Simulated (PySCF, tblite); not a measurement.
# C4H12O3Si: Lewis adducts, NMR shifts, part 3 of 4

tblite 0.8.0 and PySCF 2.14.0. Atoms count from 0. The steps go on from the part before.

### 15 Single point (C₄H₁₂FO₃Si−): wB97X-D3(BJ)/ma-def2-SVP

Geometry: PBE0-D3(BJ)/ma-def2-SVP.

What the job is given:

```
{"job": {"kind": "sp", "xc": "wB97X", "basis": "ma-def2-SVP", "d3": "d3bj", "grid": 2}, "charge": -1, "multiplicity": 1}
C     -2.058116    -1.129604     1.565962
O     -1.901531    -0.610892     0.292350
Si    -0.448259    -0.094476    -0.447285
C      0.481353    -1.278619    -1.616786
O      0.158995     1.507080    -0.261172
C     -0.073038     2.575933    -1.109238
O      0.458271    -0.566883     1.010674
C      1.788524    -0.283234     1.190157
H     -1.788314    -0.406736     2.359424
H     -3.122711    -1.405485     1.702507
H     -1.441714    -2.031002     1.743811
H      1.243817    -1.896768    -1.118232
H     -0.261687    -1.944088    -2.085723
H      0.959253    -0.714660    -2.435398
H      0.279390     2.390565    -2.143486
H     -1.144490     2.839340    -1.186005
H      0.471092     3.460217    -0.722102
H      2.155706    -0.752447     2.127302
H      2.435791    -0.671280     0.368169
H      1.987279     0.806610     1.256542
F     -1.429054     0.421311    -1.794709
```

Output:

```text
coarse grid: 17752 points
cycle   1  E = -774.1881107434  dE =  9.031e-01  |g| = 1.148e+00  |ddm| = 5.077e+00
cycle   2  E = -774.1749862180  dE =  1.312e-02  |g| = 1.263e+00  |ddm| = 4.072e+00
cycle   3  E = -774.4523981274  dE = -2.774e-01  |g| = 5.514e-02  |ddm| = 1.924e+00
cycle   4  E = -774.4531397461  dE = -7.416e-04  |g| = 3.031e-02  |ddm| = 1.633e-01
cycle   5  E = -774.4533389971  dE = -1.993e-04  |g| = 9.920e-03  |ddm| = 5.436e-02
cycle   6  E = -774.4533581699  dE = -1.917e-05  |g| = 2.815e-03  |ddm| = 2.195e-02
cycle   7  E = -774.4533600260  dE = -1.856e-06  |g| = 5.617e-04  |ddm| = 6.589e-03
final grid: 166456 points
cycle   8  E = -774.5828080422  dE = -3.443e-05  |g| = 9.282e-03  |ddm| = 5.395e-02
cycle   9  E = -774.5828052225  dE =  2.820e-06  |g| = 1.043e-02  |ddm| = 2.092e-02
cycle  10  E = -774.5828236529  dE = -1.843e-05  |g| = 3.717e-04  |ddm| = 1.020e-02
cycle  11  E = -774.5828236865  dE = -3.355e-08  |g| = 2.071e-04  |ddm| = 1.088e-03
cycle  12  E = -774.5828236967  dE = -1.022e-08  |g| = 5.278e-05  |ddm| = 4.981e-04
cycle  13  E = -774.5828236973  dE = -6.348e-10  |g| = 1.577e-05  |ddm| = 1.650e-04
converged SCF energy = -774.5828236973
```

Run time: 20 s. Hardware: 1 thread of Arm Neoverse V2, shared host; peak memory 1.1 GiB.

### 16 Single point (C₄H₁₂FO₃Si−): wB97X-D3(BJ)/ma-def2-SVP in dichloromethane

Geometry: PBE0-D3(BJ)/ma-def2-SVP.

Settings changed since step 15:

```diff
@@ -1,2 +1,2 @@
-{"job": {"kind": "sp", "xc": "wB97X", "basis": "ma-def2-SVP", "d3": "d3bj", "grid": 2}, "charge": -1, "multiplicity": 1}
+{"job": {"kind": "sp", "xc": "wB97X", "basis": "ma-def2-SVP", "d3": "d3bj", "grid": 2, "solvent": "dichloromethane"}, "charge": -1, "multiplicity": 1}
 C     -2.058116    -1.129604     1.565962
```

Output:

```text
final grid: 166456 points
cycle   1  E = -774.6600209910  dE = -2.455e-03  |g| = 2.915e-02  |ddm| = 7.529e-01
cycle   2  E = -774.6602231329  dE = -2.021e-04  |g| = 2.297e-02  |ddm| = 1.439e-01
cycle   3  E = -774.6603254777  dE = -1.023e-04  |g| = 4.896e-03  |ddm| = 3.129e-02
cycle   4  E = -774.6603365651  dE = -1.109e-05  |g| = 1.943e-03  |ddm| = 1.860e-02
cycle   5  E = -774.6603381801  dE = -1.615e-06  |g| = 4.033e-04  |ddm| = 7.955e-03
cycle   6  E = -774.6603382393  dE = -5.925e-08  |g| = 1.962e-04  |ddm| = 1.504e-03
cycle   7  E = -774.6603382511  dE = -1.175e-08  |g| = 5.453e-05  |ddm| = 8.942e-04
cycle   8  E = -774.6603382524  dE = -1.262e-09  |g| = 1.753e-05  |ddm| = 3.195e-04
converged SCF energy = -774.6603382524
```

Wall time 20 s (1 thread of Arm Neoverse V2, shared host); peak memory 1.4 GiB.

### 17 Optimising the geometry with GFN2-xTB

This step treats C4H12BrO3Si−, `CO[Si](C)(OC)OC.[Br-]`.

What the job is given:

```
{"job": {"kind": "relax", "xc": "GFN2-xTB", "basis": "xTB"}, "charge": -1, "multiplicity": 1}
C     -2.068800    -1.397600     1.085400
O     -1.588600    -0.243000     0.430300
Si     0.011700     0.010400     0.019500
C      0.518400    -1.098800    -1.384000
O      0.118800     1.603300    -0.411600
C     -0.689400     2.286000    -1.358500
O      0.929300    -0.197700     1.351300
C      2.294200     0.136300     1.509700
H     -1.564500    -1.587100     2.049000
H     -3.164600    -1.236000     1.298100
H     -1.994800    -2.298100     0.452600
H      0.339700    -2.175200    -1.099700
H     -0.052300    -0.897500    -2.269400
H      1.599900    -0.994500    -1.595400
H     -0.547900     1.916900    -2.375400
H     -1.755200     2.218100    -1.069600
H     -0.389600     3.356200    -1.344500
H      2.596800    -0.139100     2.523700
H      2.920000    -0.430100     0.808200
H      2.464100     1.208500     1.353800
Br    -1.871800    -0.389800    -1.479300
```

Output:

```text
step      E/eV     max force
  0    -894.57972    8.781
  1    -896.64627    6.537
  2    -898.32593    3.353
  3    -898.97961    1.451
  4    -899.18604    1.037
  5    -899.35024    0.869
  6    -899.44080    0.813
  7    -899.49991    0.574
  8    -899.53549    0.332
  9    -899.55306    0.276
 10    -899.56616    0.324
 11    -899.57873    0.287
 12    -899.59251    0.240
 13    -899.60784    0.284
 14    -899.62357    0.347
 15    -899.63955    0.327
 16    -899.65466    0.283
 17    -899.66690    0.220
 18    -899.67637    0.252
 19    -899.68472    0.237
 20    -899.69301    0.199
 21    -899.70090    0.218
 22    -899.70799    0.202
 23    -899.71405    0.210
 24    -899.71894    0.180
 25    -899.72278    0.149
 26    -899.72609    0.142
 27    -899.72946    0.138
 28    -899.73336    0.171
 29    -899.73765    0.154
 30    -899.74181    0.147
 31    -899.74560    0.164
 32    -899.74918    0.142
 33    -899.75297    0.160
 34    -899.75682    0.172
 35    -899.76064    0.184
 36    -899.76537    0.208
 37    -899.77211    0.191
 38    -899.78036    0.244
 39    -899.78962    0.238
 40    -899.79846    0.285
 41    -899.80605    0.278
 42    -899.81439    0.223
 43    -899.82458    0.211
 44    -899.83293    0.142
 45    -899.83717    0.110
 46    -899.83673    0.262
 47    -899.84055    0.100
 48    -899.84189    0.090
 49    -899.84467    0.094
 50    -899.84604    0.090
 51    -899.84776    0.085
 52    -899.84997    0.090
 53    -899.85193    0.081
 54    -899.85376    0.099
 55    -899.85541    0.098
 56    -899.85679    0.067
 57    -899.85796    0.060
 58    -899.85919    0.068
 59    -899.86085    0.113
 60    -899.86316    0.138
 61    -899.86599    0.123
 62    -899.86898    0.110
 63    -899.87189    0.096
 64    -899.87431    0.091
 65    -899.87583    0.121
 66    -899.87589    0.156
 67    -899.87762    0.081
 68    -899.87848    0.084
 69    -899.88040    0.101
 70    -899.88276    0.131
 71    -899.88735    0.154
 72    -899.89411    0.145
 73    -899.89494    0.375
 74    -899.90401    0.291
 75    -899.91085    0.237
 76    -899.91665    0.177
 77    -899.92336    0.212
 78    -899.92710    0.119
 79    -899.93071    0.117
 80    -899.93300    0.093
 81    -899.93504    0.090
 82    -899.93751    0.094
 83    -899.94024    0.101
 84    -899.94254    0.094
 85    -899.94527    0.112
 86    -899.94867    0.125
 87    -899.95302    0.110
 88    -899.95571    0.090
 89    -899.95746    0.095
 90    -899.95903    0.112
 91    -899.96051    0.098
 92    -899.96142    0.057
 93    -899.96199    0.045
 94    -899.96269    0.048
 95    -899.96364    0.061
 96    -899.96469    0.068
 97    -899.96569    0.079
 98    -899.96670    0.083
 99    -899.96803    0.083
100    -899.96989    0.090
101    -899.97214    0.108
102    -899.97406    0.106
103    -899.97530    0.107
104    -899.97607    0.061
105    -899.97667    0.040
106    -899.97699    0.025
107    -899.97712    0.019
108    -899.97721    0.022
109    -899.97732    0.023
110    -899.97748    0.032
111    -899.97768    0.033
112    -899.97790    0.032
113    -899.97813    0.032
114    -899.97838    0.032
115    -899.97862    0.033
116    -899.97884    0.031
117    -899.97904    0.029
118    -899.97924    0.031
119    -899.97948    0.037
120    -899.97976    0.039
121    -899.98004    0.044
122    -899.98028    0.039
123    -899.98047    0.037
124    -899.98062    0.029
125    -899.98073    0.020
126    -899.98081    0.020
127    -899.98089    0.022
128    -899.98098    0.019
129    -899.98108    0.024
130    -899.98120    0.034
131    -899.98136    0.037
132    -899.98158    0.031
133    -899.98185    0.029
134    -899.98213    0.035
135    -899.98239    0.036
136    -899.98266    0.042
137    -899.98297    0.043
138    -899.98329    0.040
139    -899.98349    0.047
140    -899.98359    0.036
141    -899.98372    0.026
142    -899.98383    0.026
143    -899.98392    0.027
144    -899.98403    0.031
145    -899.98412    0.029
146    -899.98423    0.025
147    -899.98437    0.028
148    -899.98456    0.027
149    -899.98479    0.029
150    -899.98508    0.038
151    -899.98540    0.041
152    -899.98528    0.108
153    -899.98608    0.047
154    -899.98649    0.037
155    -899.98734    0.042
156    -899.98785    0.040
157    -899.98830    0.034
158    -899.98855    0.029
159    -899.98858    0.052
160    -899.98876    0.020
161    -899.98881    0.014
162    -899.98887    0.014
163    -899.98890    0.014
164    -899.98896    0.015
165    -899.98902    0.017
166    -899.98908    0.017
167    -899.98912    0.019
168    -899.98918    0.022
169    -899.98926    0.023
170    -899.98936    0.027
171    -899.98947    0.027
172    -899.98959    0.024
173    -899.98974    0.025
174    -899.98991    0.024
175    -899.99005    0.020
176    -899.99011    0.036
177    -899.99015    0.023
178    -899.99019    0.017
179    -899.99022    0.016
180    -899.99024    0.016
181    -899.99026    0.013
182    -899.99028    0.009
```

The steps of the relaxation: (not every step is listed)

| step | energy from step 0 (eV) | largest force (eV/Å) |
| --- | --- | --- |
| 0 | 0.0000 | 8.7806 |
| 1 | -2.0666 | 6.5370 |
| 2 | -3.7462 | 3.3526 |
| 3 | -4.3999 | 1.4511 |
| 4 | -4.6063 | 1.0369 |
| 5 | -4.7705 | 0.8694 |
| 6 | -4.8611 | 0.8129 |
| 7 | -4.9202 | 0.5744 |
| 8 | -4.9558 | 0.3322 |
| 24 | -5.1392 | 0.1804 |
| 40 | -5.2187 | 0.2846 |
| 56 | -5.2771 | 0.0671 |
| 72 | -5.3144 | 0.1454 |
| 88 | -5.3760 | 0.0905 |
| 104 | -5.3964 | 0.0615 |
| 120 | -5.4000 | 0.0386 |
| 136 | -5.4029 | 0.0425 |
| 152 | -5.4056 | 0.1077 |
| 168 | -5.4095 | 0.0216 |
| 177 | -5.4104 | 0.0231 |
| 178 | -5.4105 | 0.0168 |
| 179 | -5.4105 | 0.0157 |
| 180 | -5.4105 | 0.0163 |
| 181 | -5.4105 | 0.0130 |
| 182 | -5.4106 | 0.0095 |

Close pairs (by a distance rule), those that changed most:

| bond | before (Å) | after (Å) | change (Å) |
| --- | --- | --- | --- |
| O1–Br20 | 1.936 | 4.482 | +2.546 |
| Si2–Br20 | 2.440 | 4.411 | +1.971 |
| O1–Si2 | 1.672 | 1.622 | -0.049 |
| Si2–C3 | 1.859 | 1.902 | +0.043 |
| C3–H11 | 1.128 | 1.087 | -0.041 |
| C0–H9 | 1.128 | 1.092 | -0.036 |
| O6–C7 | 1.414 | 1.389 | -0.025 |
| C5–H16 | 1.111 | 1.091 | -0.020 |

The end geometry stands in the next job.

### 18 Infrared spectrum with GFN2-xTB

What the job is given:

```
{"job": {"kind": "ir", "xc": "GFN2-xTB", "basis": "xTB"}, "charge": -1, "multiplicity": 1}
C     -2.274723    -1.112857     0.739266
O     -1.051484    -0.636459     1.244762
Si     0.228744    -0.171360     0.363919
C      0.617512    -1.335360    -1.089174
O      0.180183     1.389209    -0.126088
C     -0.782905     1.974494    -0.974319
O      1.364052    -0.191504     1.543343
C      2.590935     0.449661     1.425075
H     -2.301563    -2.201932     0.820982
H     -3.080082    -0.688579     1.341730
H     -2.425902    -0.837828    -0.303735
H      0.746863    -2.363073    -0.759372
H     -0.204121    -1.327713    -1.801408
H      1.513855    -1.042753    -1.630935
H     -1.109461     1.285764    -1.752675
H     -1.656181     2.273232    -0.390783
H     -0.332283     2.857706    -1.430521
H      3.044629     0.502826     2.417564
H      3.255742    -0.108564     0.757499
H      2.468707     1.458582     1.026276
Br    -2.687198    -0.522122    -2.927059
```

Output:

```text
mode    cm-1     km/mol
  1      22.6      3.02
  2      50.0      3.73
  3      55.8      8.92
  4      64.1      4.36
  5      71.5      0.66
  6      80.0      5.79
  7     102.9      0.76
  8     110.8      1.76
  9     116.8      0.02
 10     136.5      2.73
 11     155.9      0.33
 12     170.7      3.53
 13     185.3      5.70
 14     211.7      3.31
 15     278.1     10.40
 16     304.1     24.74
 17     314.1     48.06
 18     394.3     15.43
 19     633.1     18.56
 20     759.2     59.16
 21     777.2     48.51
 22     803.1    167.17
 23     853.1    244.82
 24     857.2    188.64
 25    1103.8    106.98
 26    1115.2    306.68
 27    1126.6     75.22
 28    1133.3     52.95
 29    1141.8     10.67
 30    1144.0     66.52
 31    1148.3     95.45
 32    1158.9     30.71
 33    1162.5     29.71
 34    1385.7     25.68
 35    1408.9      0.29
 36    1413.2      1.30
 37    1415.7      1.11
 38    1468.0      9.53
 39    1470.6      3.03
 40    1479.6      3.47
 41    1483.0      1.79
 42    1483.6      9.05
 43    1486.2      2.63
 44    1488.0      0.85
 45    1501.2      1.17
 46    2908.7     64.52
 47    2947.5     43.93
 48    2950.3     59.47
 49    2956.1     42.08
 50    2960.7     60.69
 51    2966.1     50.72
 52    2968.7     50.91
 53    2973.0     30.83
 54    2976.7     48.25
 55    3023.3     38.45
 56    3026.2     20.48
 57    3029.4     30.96
ZPE 424.153  H(298)-E 466.818  G(298)-E 312.306 kJ/mol  S 518.23 J/(mol K)
```

The strongest bands and the atoms that carry them (share of the mass-weighted mode):

| cm⁻¹ | km/mol | atoms |
| --- | --- | --- |
| 803 | 167.2 | Si2 38 %, C3 20 %, H11 19 % |
| 853 | 244.8 | H12 32 %, Si2 23 %, H11 16 %, C3 14 % |
| 857 | 188.6 | Si2 28 %, H13 26 %, H11 13 %, C3 11 % |
| 1104 | 107.0 | O4 32 %, C5 26 %, H14 14 % |
| 1115 | 306.7 | O1 22 %, C0 21 %, H10 17 % |
| 1127 | 75.2 | H15 32 %, C5 19 %, O4 15 %, H14 15 % |
| 1144 | 66.5 | O6 19 %, C7 17 %, H16 11 % |
| 1148 | 95.5 | H16 31 %, H14 16 %, C5 14 %, O4 12 % |

### 19 Relaxing the molecule at PBE0-D3(BJ)/ma-def2-SVP

This step treats C₄H₁₂BrO₃Si−, `CO[Si](C)(OC)OC.[Br-]`.

Settings changed since step 18:

```diff
@@ -1,2 +1,2 @@
-{"job": {"kind": "ir", "xc": "GFN2-xTB", "basis": "xTB"}, "charge": -1, "multiplicity": 1}
+{"job": {"xc": "PBE0", "basis": "ma-def2-SVP", "d3": "d3bj", "grid": 1, "kind": "geom"}, "charge": -1, "multiplicity": 1}
 C     -2.274723    -1.112857     0.739266
```

Output:

```text
step   0  E = -3247.66619838  max force = 0.021697
step   1  E = -3247.67215847  max force = 0.003783
step   2  E = -3247.67239253  max force = 0.001219
step   3  E = -3247.67246045  max force = 0.001127
step   4  E = -3247.67251694  max force = 0.000631
step   5  E = -3247.67261692  max force = 0.000472
step   6  E = -3247.67263253  max force = 0.000309
step   7  E = -3247.67262518  max force = 0.000421
step   8  E = -3247.67262928  max force = 0.000450
step   9  E = -3247.67263536  max force = 0.000468
step  10  E = -3247.67263051  max force = 0.000250
step  11  E = -3247.67263339  max force = 0.000104
optimisation converged
```

It took 6.6 min on 1 thread of Arm Neoverse V2, shared host; peak memory 1.4 GiB.

Step by step:

| step | energy from step 0 (eV) | largest force component (eV/Å) |
| --- | --- | --- |
| 0 | 0.0000 | 1.1157 |
| 1 | -0.1622 | 0.1945 |
| 2 | -0.1686 | 0.0627 |
| 3 | -0.1704 | 0.0580 |
| 4 | -0.1719 | 0.0324 |
| 5 | -0.1747 | 0.0243 |
| 6 | -0.1751 | 0.0159 |
| 7 | -0.1749 | 0.0216 |
| 8 | -0.1750 | 0.0231 |
| 9 | -0.1752 | 0.0241 |
| 10 | -0.1750 | 0.0129 |
| 11 | -0.1751 | 0.0053 |

Close pairs (by a distance rule), those that changed most:

| bond | before (Å) | after (Å) | change (Å) |
| --- | --- | --- | --- |
| Si2–C3 | 1.902 | 1.852 | -0.050 |
| Si2–O6 | 1.637 | 1.671 | +0.034 |
| O1–Si2 | 1.622 | 1.654 | +0.032 |
| Si2–O4 | 1.636 | 1.662 | +0.026 |
| C3–H12 | 1.087 | 1.107 | +0.020 |
| C5–H14 | 1.089 | 1.106 | +0.017 |
| C0–H10 | 1.089 | 1.106 | +0.017 |
| C3–H11 | 1.087 | 1.101 | +0.014 |

The next job starts from the end point, and lists it.

| at the end point | value |
| --- | --- |
| point group (found at 0.08 Å tolerance) | C1 |
| rotational constants (GHz, main isotopes) | 1.555, 0.381, 0.357 |

### 20 Single point (C₄H₁₂BrO₃Si−): wB97X-D3(BJ)/ma-def2-SVP

Geometry: PBE0-D3(BJ)/ma-def2-SVP.

What the job is given:

```
{"job": {"kind": "sp", "xc": "wB97X", "basis": "ma-def2-SVP", "d3": "d3bj", "grid": 2}, "charge": -1, "multiplicity": 1}
C     -2.245861    -1.444138     0.451861
O     -1.194797    -0.769041     1.107964
Si     0.180164    -0.190738     0.393429
C      0.606275    -1.118522    -1.151174
O      0.119885     1.450121     0.133820
C     -0.779996     2.101230    -0.737024
O      1.351557    -0.345278     1.575407
C      2.535359     0.391997     1.579716
H     -2.067435    -2.534866     0.456226
H     -3.179392    -1.250188     1.003975
H     -2.387106    -1.116529    -0.594839
H      0.700718    -2.195426    -0.940144
H     -0.178977    -0.977557    -1.919078
H      1.562012    -0.756680    -1.562239
H     -1.165284     1.442961    -1.538187
H     -1.645651     2.486705    -0.170381
H     -0.264532     2.957254    -1.203105
H      3.057876     0.220950     2.535957
H      3.219947     0.085288     0.764265
H      2.345556     1.474859     1.473019
Br    -2.478658    -0.285466    -3.208523
```

Output:

```text
coarse grid: 79672 points
cycle   1  E = -3248.3742709569  dE = -3.272e-01  |g| = 9.956e-01  |ddm| = 4.788e+00
cycle   2  E = -3248.4009621381  dE = -2.669e-02  |g| = 1.032e+00  |ddm| = 2.623e+00
cycle   3  E = -3248.5896184875  dE = -1.887e-01  |g| = 7.319e-02  |ddm| = 1.067e+00
cycle   4  E = -3248.5909277145  dE = -1.309e-03  |g| = 2.844e-02  |ddm| = 1.501e-01
cycle   5  E = -3248.5911014351  dE = -1.737e-04  |g| = 9.406e-03  |ddm| = 4.626e-02
cycle   6  E = -3248.5911155028  dE = -1.407e-05  |g| = 1.438e-03  |ddm| = 1.887e-02
cycle   7  E = -3248.5911159798  dE = -4.770e-07  |g| = 1.007e-03  |ddm| = 4.916e-03
final grid: 167920 points
cycle   8  E = -3248.5910755915  dE = -2.432e-08  |g| = 1.166e-03  |ddm| = 4.328e-03
cycle   9  E = -3248.5910755069  dE =  8.462e-08  |g| = 1.370e-03  |ddm| = 2.076e-03
cycle  10  E = -3248.5910758380  dE = -3.311e-07  |g| = 2.481e-05  |ddm| = 1.029e-03
cycle  11  E = -3248.5910758385  dE = -4.925e-10  |g| = 1.413e-05  |ddm| = 2.233e-04
converged SCF energy = -3248.5910758385
```

It took 26 s on 1 thread of Arm Neoverse V2, shared host; peak memory 1.5 GiB.

### 21 Single point (Br−): wB97X-D3(BJ)/ma-def2-SVP

Geometry: atom.

What the job is given:

```
{"job": {"kind": "sp", "xc": "wB97X", "basis": "ma-def2-SVP", "d3": "d3bj", "grid": 2}, "charge": -1, "multiplicity": 1}
Br     0.000000     0.000000     0.000000
```

Output:

```text
coarse grid: 7336 points
cycle   1  E = -2573.8057236354  dE = -1.297e+00  |g| = 2.875e-01  |ddm| = 5.534e-01
cycle   2  E = -2573.8374857976  dE = -3.176e-02  |g| = 2.166e-01  |ddm| = 8.193e-01
cycle   3  E = -2573.8456411909  dE = -8.155e-03  |g| = 3.877e-02  |ddm| = 2.525e-01
cycle   4  E = -2573.8458156502  dE = -1.745e-04  |g| = 6.875e-03  |ddm| = 3.721e-02
cycle   5  E = -2573.8458400999  dE = -2.445e-05  |g| = 6.031e-04  |ddm| = 3.067e-02
cycle   6  E = -2573.8458402039  dE = -1.040e-07  |g| = 4.342e-05  |ddm| = 1.322e-03
final grid: 13080 points
cycle   7  E = -2573.8458309922  dE = -1.843e-09  |g| = 1.840e-05  |ddm| = 1.815e-04
converged SCF energy = -2573.8458309922
```

Run time: 0.16 s. Hardware: 1 thread of Arm Neoverse V2, shared host.

### 22 Single point (C₄H₁₂BrO₃Si−): wB97X-D3(BJ)/ma-def2-SVP in dichloromethane

Geometry: PBE0-D3(BJ)/ma-def2-SVP.

What the job is given:

```
{"job": {"kind": "sp", "xc": "wB97X", "basis": "ma-def2-SVP", "d3": "d3bj", "grid": 2, "solvent": "dichloromethane"}, "charge": -1, "multiplicity": 1}
C     -2.245861    -1.444138     0.451861
O     -1.194797    -0.769041     1.107964
Si     0.180164    -0.190738     0.393429
C      0.606275    -1.118522    -1.151174
O      0.119885     1.450121     0.133820
C     -0.779996     2.101230    -0.737024
O      1.351557    -0.345278     1.575407
C      2.535359     0.391997     1.579716
H     -2.067435    -2.534866     0.456226
H     -3.179392    -1.250188     1.003975
H     -2.387106    -1.116529    -0.594839
H      0.700718    -2.195426    -0.940144
H     -0.178977    -0.977557    -1.919078
H      1.562012    -0.756680    -1.562239
H     -1.165284     1.442961    -1.538187
H     -1.645651     2.486705    -0.170381
H     -0.264532     2.957254    -1.203105
H      3.057876     0.220950     2.535957
H      3.219947     0.085288     0.764265
H      2.345556     1.474859     1.473019
Br    -2.478658    -0.285466    -3.208523
```

Output:

```text
final grid: 167920 points
cycle   1  E = -3248.6734275409  dE = -3.124e-03  |g| = 2.384e-02  |ddm| = 5.430e-01
cycle   2  E = -3248.6737149484  dE = -2.874e-04  |g| = 1.434e-02  |ddm| = 1.348e-01
cycle   3  E = -3248.6737657255  dE = -5.078e-05  |g| = 6.132e-03  |ddm| = 3.180e-02
cycle   4  E = -3248.6737826105  dE = -1.688e-05  |g| = 1.941e-03  |ddm| = 2.541e-02
cycle   5  E = -3248.6737842483  dE = -1.638e-06  |g| = 6.882e-04  |ddm| = 6.979e-03
cycle   6  E = -3248.6737844393  dE = -1.911e-07  |g| = 1.721e-04  |ddm| = 2.147e-03
cycle   7  E = -3248.6737844658  dE = -2.642e-08  |g| = 9.446e-05  |ddm| = 1.102e-03
cycle   8  E = -3248.6737844688  dE = -3.087e-09  |g| = 2.288e-05  |ddm| = 2.308e-04
converged SCF energy = -3248.6737844688
```

It took 26 s on 1 thread of Arm Neoverse V2, shared host; peak memory 1.6 GiB.

### 23 Single point (Br−): wB97X-D3(BJ)/ma-def2-SVP in dichloromethane

Geometry: atom.

What the job is given:

```
{"job": {"kind": "sp", "xc": "wB97X", "basis": "ma-def2-SVP", "d3": "d3bj", "grid": 2, "solvent": "dichloromethane"}, "charge": -1, "multiplicity": 1}
Br     0.000000     0.000000     0.000000
```

Output:

```text
final grid: 13080 points
cycle   1  E = -2573.9406996612  dE = -1.047e-03  |g| = 1.626e-02  |ddm| = 1.290e-01
cycle   2  E = -2573.9407831733  dE = -8.351e-05  |g| = 9.577e-03  |ddm| = 4.944e-02
cycle   3  E = -2573.9407969692  dE = -1.380e-05  |g| = 2.406e-03  |ddm| = 8.795e-03
cycle   4  E = -2573.9407984884  dE = -1.519e-06  |g| = 5.407e-04  |ddm| = 5.881e-03
cycle   5  E = -2573.9407985798  dE = -9.144e-08  |g| = 9.954e-06  |ddm| = 1.664e-03
cycle   6  E = -2573.9407985799  dE = -4.184e-11  |g| = 7.629e-07  |ddm| = 3.028e-05
converged SCF energy = -2573.9407985799
```

It took 0.17 s on 1 thread of Arm Neoverse V2, shared host.

[end of part 3 of 4]
